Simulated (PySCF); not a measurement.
**SnH2O2 (SMILES [OH][Sn][OH]): levels of theory compared**

We compute a comparison of 6 runs (HF/def2-SVP, HF/def2-TZVP, PBE0/def2-SVP, B3LYP/def2-TZVP, CCSD/def2-SVPD, CCSD/def2-TZVP) of SnH2O2. Input form: a Python script.

The results are computed with PySCF 2.14.0.

## 1. The system as given

SnH2O2: 5 atoms, total charge 0, spin state singlet. As SMILES, `[OH][Sn][OH]`. The shape is that of a PBE0-D4/def2-TZVP optimisation. This is one conformer, not always the lowest.

Bond lengths: O1–Sn2 1.987 Å, Sn2–O3 1.966 Å, O1–H4 0.960 Å, O3–H5 0.964 Å. Angles: O1–Sn2–O3 91.9°, Sn2–O1–H4 116.9°, Sn2–O3–H5 111.9°.

## 2. Energy and forces at HF/def2-SVP (core potential) (run 1)

The input, calc.py:

```python
import pyscf.grad
from pyscf import gto, scf

mol = gto.Mole()
mol.atom = '''
O       -0.984300       0.177800      -0.613800
Sn      -0.153700      -0.943900       0.800900
O        1.561800       0.002900       0.636100
H       -1.901200      -0.005600      -0.831400
H        1.527200       0.695100      -0.033300
'''
mol.max_memory = 1860
mol.spin = 0
mol.ecp = {'Sn': 'def2-svp'}
mol.basis = 'def2-svp'
mol.verbose = 4
mol.build()

mf = scf.RHF(mol)
mf.conv_tol = 1e-10
mf.kernel()
if not mf.converged:
    mf = mf.newton().run(mf.mo_coeff, mf.mo_occ)

e_tot = mf.e_tot
print('Final energy', e_tot)
grad = mf.Gradients().kernel()
dip = mf.dip_moment()
pop, q = mf.mulliken_pop()
```

Run with:

```sh
$ OMP_NUM_THREADS=1 python calc.py
```

The program printed:

```text
PySCF version 2.14.0

[INPUT] num. atoms = 5
[INPUT] num. electrons = 40
[INPUT] charge = 0
[INPUT] spin (= nelec alpha-beta = 2S) = 0
[INPUT] symmetry False subgroup None
[INPUT] Mole.unit = angstrom
[INPUT] Symbol           X                Y                Z      unit          X                Y                Z       unit  Magmom
[INPUT]  1 O     -0.984300000000   0.177800000000  -0.613800000000 AA   -1.860057424409   0.335993304948  -1.159913895258 Bohr   0.0
[INPUT]  2 Sn    -0.153700000000  -0.943900000000   0.800900000000 AA   -0.290450905346  -1.783712488977   1.513481653164 Bohr   0.0
[INPUT]  3 O      1.561800000000   0.002900000000   0.636100000000 AA    2.951374261346   0.005480205761   1.202054787836 Bohr   0.0
[INPUT]  4 H     -1.901200000000  -0.005600000000  -0.831400000000 AA   -3.592747308023  -0.010582466298  -1.571118299963 Bohr   0.0
[INPUT]  5 H      1.527200000000   0.695100000000  -0.033300000000 AA    2.885989737436   1.313548629185  -0.062927879948 Bohr   0.0

[... 50 lines left out ...]
converged SCF energy = -364.151556092728
Final energy -364.15155609272824
[... 11 lines left out ...]
Dipole moment(X, Y, Z, Debye): -2.43398, -1.33978,  0.22970
[... 31 lines left out ...]
pop of  1 Sn 4dxy         1.95973
pop of  1 Sn 4dyz         1.95732
pop of  1 Sn 4dz^2        1.95901
pop of  1 Sn 4dxz         1.95982
pop of  1 Sn 4dx2-y2      1.95907
pop of  1 Sn 5dxy         0.07763
pop of  1 Sn 5dyz         0.06338
pop of  1 Sn 5dz^2        0.07338
pop of  1 Sn 5dxz         0.07781
pop of  1 Sn 5dx2-y2      0.07636
pop of  2 O 1s            1.99101
pop of  2 O 2s            1.04405
pop of  2 O 3s            0.75007
pop of  2 O 2px           0.97137
pop of  2 O 2py           0.89852
pop of  2 O 2pz           0.93433
pop of  2 O 3px           0.76589
pop of  2 O 3py           0.63890
pop of  2 O 3pz           0.68558
pop of  2 O 3dxy          0.00117
pop of  2 O 3dyz          0.00302
pop of  2 O 3dz^2         0.00105
pop of  2 O 3dxz          0.00092
pop of  2 O 3dx2-y2       0.00162
pop of  3 H 1s            0.67174
pop of  3 H 2s            0.06093
pop of  3 H 2px           0.03560
pop of  3 H 2py           0.01716
pop of  3 H 2pz           0.01721
pop of  4 H 1s            0.65911
pop of  4 H 2s            0.06140
pop of  4 H 2px           0.01507
pop of  4 H 2py           0.02691
pop of  4 H 2pz           0.02697
 ** Mulliken atomic charges  **
charge of    0O =     -0.69807
charge of    1Sn =      0.97766
charge of    2O =     -0.68750
charge of    3H =      0.19737
charge of    4H =      0.21053
```

Wall time 3.3 s (1 thread of Intel Xeon Platinum 8488C (Sapphire Rapids), shared host); peak memory 0.14 GiB.

## 3. Energy and gradient at HF/def2-TZVP (core potential) (run 2)

The input, input.py:

```python
from pyscf import gto

molecule = gto.Mole()
molecule.atom = '''
O       -0.984300       0.177800      -0.613800
Sn      -0.153700      -0.943900       0.800900
O        1.561800       0.002900       0.636100
H       -1.901200      -0.005600      -0.831400
H        1.527200       0.695100      -0.033300
'''
molecule.max_memory = 1860
molecule.basis = 'def2-tzvp'
molecule.charge = 0
molecule.ecp = {'Sn': 'def2-svp'}
molecule.verbose = 4
molecule.build()

hf = molecule.RHF()
hf.conv_tol = 1e-10
hf.kernel()
if not hf.converged:
    hf = hf.newton().run(hf.mo_coeff, hf.mo_occ)

etot = hf.e_tot
print('Final energy', etot)
grad = hf.nuc_grad_method().kernel()
hf.analyze()
```

Run with:

```sh
$ OMP_NUM_THREADS=1 python input.py
```

The program printed:

```text
PySCF version 2.14.0

[INPUT] num. atoms = 5
[INPUT] num. electrons = 40
[INPUT] charge = 0
[INPUT] spin (= nelec alpha-beta = 2S) = 0
[INPUT] symmetry False subgroup None
[INPUT] Mole.unit = angstrom
[INPUT] Symbol           X                Y                Z      unit          X                Y                Z       unit  Magmom
[INPUT]  1 O     -0.984300000000   0.177800000000  -0.613800000000 AA   -1.860057424409   0.335993304948  -1.159913895258 Bohr   0.0
[INPUT]  2 Sn    -0.153700000000  -0.943900000000   0.800900000000 AA   -0.290450905346  -1.783712488977   1.513481653164 Bohr   0.0
[INPUT]  3 O      1.561800000000   0.002900000000   0.636100000000 AA    2.951374261346   0.005480205761   1.202054787836 Bohr   0.0
[INPUT]  4 H     -1.901200000000  -0.005600000000  -0.831400000000 AA   -3.592747308023  -0.010582466298  -1.571118299963 Bohr   0.0
[INPUT]  5 H      1.527200000000   0.695100000000  -0.033300000000 AA    2.885989737436   1.313548629185  -0.062927879948 Bohr   0.0

[... 50 lines left out ...]
converged SCF energy = -364.362956246672
[... 25 lines left out ...]
MO #5   energy= -4.05667882362593  occ= 2
[... 11 lines left out ...]
MO #17  energy= -0.49103136487097  occ= 2
[... 11 lines left out ...]
MO #29  energy= 0.337860137137826  occ= 0
[... 11 lines left out ...]
MO #41  energy= 0.794050067265342  occ= 0
[... 11 lines left out ...]
MO #53  energy= 1.17730460886759   occ= 0
[... 11 lines left out ...]
MO #65  energy= 1.97953323558994   occ= 0
[... 11 lines left out ...]
MO #77  energy= 2.65921274818375   occ= 0
[... 11 lines left out ...]
MO #89  energy= 3.44313410411993   occ= 0
[... 11 lines left out ...]
MO #101 energy= 5.68368847028069   occ= 0
[... 11 lines left out ...]
MO #113 energy= 7.0474211983288    occ= 0
[... 12 lines left out ...]
WARN: Weak orthogonality for localized orbitals 2.238169741021909e-09
[... 94 lines left out ...]
pop of  2 O 3pz           0.00951
pop of  2 O 4px           0.00600
pop of  2 O 4py           0.00329
pop of  2 O 4pz           0.00141
pop of  2 O 3dxy          0.00963
pop of  2 O 3dyz          0.00460
pop of  2 O 3dz^2         0.00435
pop of  2 O 3dxz          0.00468
pop of  2 O 3dx2-y2       0.00538
pop of  2 O 4dxy          0.00402
pop of  2 O 4dyz          0.00062
pop of  2 O 4dz^2         0.00132
pop of  2 O 4dxz          0.00202
pop of  2 O 4dx2-y2       0.00153
pop of  2 O 4f-3          0.00060
pop of  2 O 4f-2          0.00047
pop of  2 O 4f-1          0.00045
pop of  2 O 4f+0          0.00042
pop of  2 O 4f+1          0.00028
pop of  2 O 4f+2          0.00042
pop of  2 O 4f+3          0.00058
pop of  3 H 1s            0.64654
pop of  3 H 2s            0.01352
pop of  3 H 3s            0.00574
pop of  3 H 2px           0.00121
pop of  3 H 2py           0.00224
pop of  3 H 2pz           0.00223
pop of  4 H 1s            0.63438
pop of  4 H 2s            0.01624
pop of  4 H 3s            0.00572
pop of  4 H 2px           0.00194
pop of  4 H 2py           0.00164
pop of  4 H 2pz           0.00127
 ** Mulliken atomic charges  **
charge of    0O =     -1.29370
charge of    1Sn =      1.90576
charge of    2O =     -1.27939
charge of    3H =      0.32852
charge of    4H =      0.33880
Dipole moment(X, Y, Z, Debye): -2.42156, -1.41784,  0.30884
```

Wall time 18 s (1 thread of Intel Xeon Platinum 8488C (Sapphire Rapids), shared host); peak memory 0.35 GiB.

Runs 3 to 5 aren't shown in full; the table further down has their settings and results.

## 4. The energy at CCSD/def2-TZVP (core potential) (run 6)

The input, job.py:

```python
# [OH][Sn][OH]
from pyscf import gto, cc

molecule = gto.M(
    atom='''
O     -0.984300     0.177800    -0.613800
Sn    -0.153700    -0.943900     0.800900
O      1.561800     0.002900     0.636100
H     -1.901200    -0.005600    -0.831400
H      1.527200     0.695100    -0.033300
''',
    verbose=4,
    basis='def2-tzvp',
    max_memory=1860,
    ecp={'Sn': 'def2-svp'},
    charge=0,
)

hf = molecule.RHF()
hf.conv_tol = 1e-10
hf.kernel()
if not hf.converged:
    hf = hf.newton().run(hf.mo_coeff, hf.mo_occ)

mycc = cc.CCSD(hf, frozen=6)
mycc.kernel()
etot = mycc.e_tot
print('E(%s) = %.9f' % ('CCSD', etot))
hf.analyze()
```

Run with:

```sh
$ OMP_NUM_THREADS=1 python job.py
```

The program printed:

```text
PySCF version 2.14.0

[INPUT] num. atoms = 5
[INPUT] num. electrons = 40
[INPUT] charge = 0
[INPUT] spin (= nelec alpha-beta = 2S) = 0
[INPUT] symmetry False subgroup None
[INPUT] Mole.unit = angstrom
[INPUT] Symbol           X                Y                Z      unit          X                Y                Z       unit  Magmom
[INPUT]  1 O     -0.984300000000   0.177800000000  -0.613800000000 AA   -1.860057424409   0.335993304948  -1.159913895258 Bohr   0.0
[INPUT]  2 Sn    -0.153700000000  -0.943900000000   0.800900000000 AA   -0.290450905346  -1.783712488977   1.513481653164 Bohr   0.0
[INPUT]  3 O      1.561800000000   0.002900000000   0.636100000000 AA    2.951374261346   0.005480205761   1.202054787836 Bohr   0.0
[INPUT]  4 H     -1.901200000000  -0.005600000000  -0.831400000000 AA   -3.592747308023  -0.010582466298  -1.571118299963 Bohr   0.0
[INPUT]  5 H      1.527200000000   0.695100000000  -0.033300000000 AA    2.885989737436   1.313548629185  -0.062927879948 Bohr   0.0

[... 63 lines left out ...]
Init t2, MP2 energy = -365.156110923748  E_corr(MP2) -0.793154677075748
[... 30 lines left out ...]
MO #5   energy= -4.05667882362593  occ= 2
[... 11 lines left out ...]
MO #17  energy= -0.49103136487097  occ= 2
[... 11 lines left out ...]
MO #29  energy= 0.337860137137826  occ= 0
[... 11 lines left out ...]
MO #41  energy= 0.794050067265342  occ= 0
[... 11 lines left out ...]
MO #53  energy= 1.17730460886759   occ= 0
[... 11 lines left out ...]
MO #65  energy= 1.97953323558994   occ= 0
[... 11 lines left out ...]
MO #77  energy= 2.65921274818375   occ= 0
[... 11 lines left out ...]
MO #89  energy= 3.44313410411993   occ= 0
[... 11 lines left out ...]
MO #101 energy= 5.68368847028069   occ= 0
[... 11 lines left out ...]
MO #113 energy= 7.0474211983288    occ= 0
[... 12 lines left out ...]
WARN: Weak orthogonality for localized orbitals 2.238169741021909e-09
[... 94 lines left out ...]
pop of  2 O 3pz           0.00951
pop of  2 O 4px           0.00600
pop of  2 O 4py           0.00329
pop of  2 O 4pz           0.00141
pop of  2 O 3dxy          0.00963
pop of  2 O 3dyz          0.00460
pop of  2 O 3dz^2         0.00435
pop of  2 O 3dxz          0.00468
pop of  2 O 3dx2-y2       0.00538
pop of  2 O 4dxy          0.00402
pop of  2 O 4dyz          0.00062
pop of  2 O 4dz^2         0.00132
pop of  2 O 4dxz          0.00202
pop of  2 O 4dx2-y2       0.00153
pop of  2 O 4f-3          0.00060
pop of  2 O 4f-2          0.00047
pop of  2 O 4f-1          0.00045
pop of  2 O 4f+0          0.00042
pop of  2 O 4f+1          0.00028
pop of  2 O 4f+2          0.00042
pop of  2 O 4f+3          0.00058
pop of  3 H 1s            0.64654
pop of  3 H 2s            0.01352
pop of  3 H 3s            0.00574
pop of  3 H 2px           0.00121
pop of  3 H 2py           0.00224
pop of  3 H 2pz           0.00223
pop of  4 H 1s            0.63438
pop of  4 H 2s            0.01624
pop of  4 H 3s            0.00572
pop of  4 H 2px           0.00194
pop of  4 H 2py           0.00164
pop of  4 H 2pz           0.00127
 ** Mulliken atomic charges  **
charge of    0O =     -1.29370
charge of    1Sn =      1.90576
charge of    2O =     -1.27939
charge of    3H =      0.32852
charge of    4H =      0.33880
Dipole moment(X, Y, Z, Debye): -2.42156, -1.41784,  0.30884
```

Wall time 48 s (1 thread of Intel Xeon Platinum 8488C (Sapphire Rapids), shared host); peak memory 1.7 GiB.

## 5. The series

```csv
run,level,integration grid,task,energy (Eh),dipole moment (D) of the reference,HOMO energy (eV),LUMO energy (eV),wall time
1,HF/def2-SVP (core potential),–,gradient,-364.151556,2.79,-9.86,0.88,3.3 s
2,HF/def2-TZVP (core potential),–,gradient,-364.362956,2.82,-9.99,0.60,18 s
3,PBE0/def2-SVP (core potential),5,gradient,-365.713881,2.41,-7.27,-1.73,11 s
4,B3LYP/def2-TZVP (core potential),5,gradient,-366.158623,2.62,-7.32,-2.18,32 s
5,CCSD/def2-SVPD (core potential),–,energy,-364.700066,2.83,-10.06,0.62,15 s
6,CCSD/def2-TZVP (core potential),–,energy,-365.148743,2.82,-9.99,0.60,48 s
```

## 6. What came out

| quantity | value |
| --- | --- |
| run 6: total energy | -365.14874 Eh |
| run 6: dipole moment (Hartree–Fock density) | 2.82 D |
| run 6: HOMO energy (Hartree–Fock orbitals) | -9.99 eV |
| run 6: LUMO energy (Hartree–Fock orbitals) | 0.60 eV |
| run 6: HOMO–LUMO gap (Hartree–Fock orbitals) | 10.58 eV |
| run 6: correlation energy (6 core orbitals frozen) | -785.8 mEh |
| run 6: T1 diagnostic | 0.018 |

Over runs 1, 2, 3, 4 the dipole moment (its size) runs from 2.41 D (PBE0/def2-SVP) to 2.82 D (HF/def2-TZVP). The two ends differ in method and basis. Over runs 1, 2, 3, 4 the HOMO–LUMO gap runs from 5.14 eV (B3LYP/def2-TZVP) to 10.74 eV (HF/def2-SVP). Totals of different functionals can't be ranked against each other. All runs together took 2.1 min, the longest 48 s.
